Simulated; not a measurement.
**NaF (FeSe sheet): a relaxation**

Aim: a sound relaxation of NaF (FeSe sheet). The structure is shown as the input types it.

Computed with an electronic-structure code (DFT, PBEsol, PAW with the program's default frozen-core files, scalar-relativistic, unless a step's input says otherwise).

1 further run of the same task is left out (it didn't finish).

### Step 1. Starting point

It takes space group P4/nmm (No. 129, tetragonal). Conventional cell: a = 3.523 Å, b = 3.523 Å, c = 22.000 Å, α = 90.00°, β = 90.00°, γ = 90.00°. Around Na (site symmetry -4m2) lie 4 F at 2.21 Å and 4 Na at 2.49 Å. Around F (site symmetry 4mm) lie 4 Na at 2.21 Å.

Structure file:

```
CELL_PARAMETERS angstrom
3.52340 0.00000 0.00000
0.00000 3.52340 0.00000
0.00000 0.00000 22.00000
ATOMIC_POSITIONS crystal
Na 0.00000 0.00000 0.50000
Na 0.50000 0.50000 0.50000
F 0.00000 0.50000 0.56082
F 0.50000 0.00000 0.43918
```

### Step 2. The calculation

Contents of input.yaml:

```yaml
crystal:
  lattice:
    - [3.5234, 0.0, 0.0]
    - [0.0, 3.5234, 0.0]
    - [0.0, 0.0, 22.0]
  atoms:
    - { symbol: Na, position: [0.0, 0.0, 0.5] }
    - { symbol: Na, position: [0.5, 0.5, 0.5] }
    - { symbol: F, position: [0.0, 0.5, 0.5608181818] }
    - { symbol: F, position: [0.5, 0.0, 0.4391818182] }
  periodic: [true, true, false]
kpoints:
  mp_grid: { grid: [0, 10, 1] }
scf:
  occupations: { method: fermi_dirac, width: 0.02 }
  max_iter: 100
hamiltonian:
  xc: pbesol
  pseudopotentials: { kind: paw }
output:
  forces: true
  stress: true
relax:
  f_tol: 0.01
  max_steps: 60
  cell: {}
```

The run is started by

```console
dft run input.yaml --threads 2 --pin off --max-ram 5120MiB --backend cpu --events-out ev --progress --plain --runs-dir out
```

Log:

```text
Error: invalid value for `kpoints.mp_grid.grid`: each dimension must be in 1..=255
crystal.periodic: the vector that does not repeat, 0.000° off the slab's normal and 22.000 Å along it as the deck builds it, stands along the normal, 29.152 Å long
```

Wall time 0.07 s (2 threads of Arm Neoverse V1, shared host); peak memory 0.077 GiB.

### Step 3. Diagnosis

The run ended at the input check. It says: «invalid value for `kpoints.mp_grid.grid`: each dimension must be in 1..=255»

Look at the input: kpoints.mp_grid.grid is [0, 10, 1]. The k-point mesh is ill-defined.

Remedy: set kpoints.mp_grid.grid to [10, 10, 1].

### Step 4. The mended run

Besides the cure, the input differs in scf.max_iter.

input.yaml: that of step 2 with these lines changed.

```diff
@@ -12,6 +12,5 @@
 kpoints:
-  mp_grid: { grid: [0, 10, 1] }
+  mp_grid: { grid: [10, 10, 1] }
 scf:
   occupations: { method: fermi_dirac, width: 0.02 }
-  max_iter: 100
 hamiltonian:
```

The run is started by

```console
dft run input.yaml --threads 2 --pin off --max-ram 5120MiB --backend cpu --events-out ev --progress --plain --runs-dir out
```

From the output:

```text
[...]
Basis set: ecut = 420 eV, 7045 PW (Γ), exchange–correlation on 48×48×400 points (8 copies of the dense FFT grid, shifted against one another)
[...]
k-points: 21 of 100
[...]
SCF iter   1: F=—  HF=-4555.219893 eV  |F-HF|=—  |Δ(HF+E_count)|=         —  Δρ=4.44e-3  dr2=4.45e-2  ethr=1.77e-3  ⟨swp⟩=11.3  Hψ=2921  notcnv=0
preconditioner: auto → Resta (q_TF=auto, 1.821 Å⁻¹)  ε∞=1.2  [insulator: Δε(μ)=5.693 eV  Ē_g=21.406 eV  σ=0.020 eV  W_gap=1.00  n_scr=28 (ndim 8)  ℏωp=10.3 eV  f_vac=0.824  D(μ)=0.00/eV (n_scr^D=0)  ε∞_Penn≈1.2  vacuum switching on, ρ_ref=3.3e-2 e/Å³]
SCF iter   2: F=—  HF=-4555.206849 eV  |F-HF|=—  |Δ(HF+E_count)|=   1.30e-2  Δρ=1.99e-3  dr2=9.46e-3  ethr=1.39e-4  ⟨swp⟩=3.8  Hψ=1102  notcnv=0
[...]
relax step   1: F+E_penalty+E_count = -4555.20609091 eV  Δ(F+E_penalty+E_count) = +0.000e0 eV  max|allowed force component| = 1.623e0 eV/Å  Δτ_max = 0.0000 Å  P = +5.498 N/m  Ω = 361.903 Å³  fix = [c, alpha, beta]  reactions: c +0.000 N/m  (6 SCF iters, dr2 th
[...]
Basis set: ecut = 420 eV, 7769 PW (Γ), exchange–correlation on 48×48×400 points (8 copies of the dense FFT grid, shifted against one another)
[...]
relax step   2: F+E_penalty+E_count = -4556.00681304 eV  Δ(F+E_penalty+E_count) = -8.007e-1 eV  max|allowed force component| = 8.779e-1 eV/Å  Δτ_max = 0.1935 Å  P = +3.707 N/m  Ω = 396.447 Å³  energy of the carried Pulay correction = -1.472e-2 eV  fix = [c, al
[...]
Basis set: ecut = 420 eV, 8497 PW (Γ), exchange–correlation on 48×48×400 points (8 copies of the dense FFT grid, shifted against one another)
[...]
relax step   3: F+E_penalty+E_count = -4556.43866270 eV  Δ(F+E_penalty+E_count) = -4.318e-1 eV  max|allowed force component| = 3.608e-1 eV/Å  Δτ_max = 0.1912 Å  P = +1.900 N/m  Ω = 432.202 Å³  energy of the carried Pulay correction = -2.861e-2 eV  fix = [c, al
[...]
Basis set: ecut = 420 eV, 9241 PW (Γ), exchange–correlation on 48×48×400 points (8 copies of the dense FFT grid, shifted against one another)
[...]
relax step   4: F+E_penalty+E_count = -4556.55988184 eV  Δ(F+E_penalty+E_count) = -1.212e-1 eV  max|allowed force component| = 9.138e-2 eV/Å  Δτ_max = 0.2000 Å  P = -0.788 N/m  Ω = 471.976 Å³  energy of the carried Pulay correction = -4.268e-2 eV  fix = [c, al
[...]
Basis set: ecut = 420 eV, 9089 PW (Γ), exchange–correlation on 48×48×400 points (8 copies of the dense FFT grid, shifted against one another)
[...]
relax step   5: F+E_penalty+E_count = -4556.56725057 eV  Δ(F+E_penalty+E_count) = -7.369e-3 eV  max|allowed force component| = 3.237e-2 eV/Å  Δτ_max = 0.0167 Å  P = +0.305 N/m  Ω = 464.642 Å³  energy of the carried Pulay correction = -4.018e-2 eV  fix = [c, al
[...]
SCF iter   7: F=-4557.131860 eV  HF=-4557.131860 eV  |F-HF|=2.10e-8  |Δ(HF+E_count)|=   9.96e-8  Δρ=2.13e-8  dr2=7.30e-13  ethr=1.00e-12  ⟨swp⟩=5.4  Hψ=2365  notcnv=0
[...]
relax step  19: F+E_penalty+E_count = -4557.13185958 eV  Δ(F+E_penalty+E_count) = -1.045e-2 eV  max|allowed force component| = 4.451e-4 eV/Å  Δτ_max = 0.0000 Å  P = +0.047 N/m  Ω = 567.748 Å³  fix = [c, alpha, beta]  reactions: c +0.000 N/m  stress off target 
[...]
SCF converged after 7 iterations
Free energy (F): -4557.131860 eV
[...]
E sigma→0 (E₀):  -4557.131860 eV
Fermi energy:    -3.959800 eV
[...]
  P = ½ c Tr σ = 0.0474 N/m
--- Relaxed structure (16 steps of the walk, 16 accepted, 3 SCFs on fresh bases) ---
[...]
```

It took 86 s on 2 threads of Arm Neoverse V1, shared host; peak memory 0.69 GiB.

### Step 5. Summary of results

| quantity | value |
| --- | --- |
| first try | refused |
| cause | ill-defined k-mesh |
| second try | converged |
| energy (zero set by the potentials) | -4557.1319 eV |
| gap on the mesh | 5.61 eV |
| largest force | 0.000 eV/Å |

In words: With the input mended the run converges.
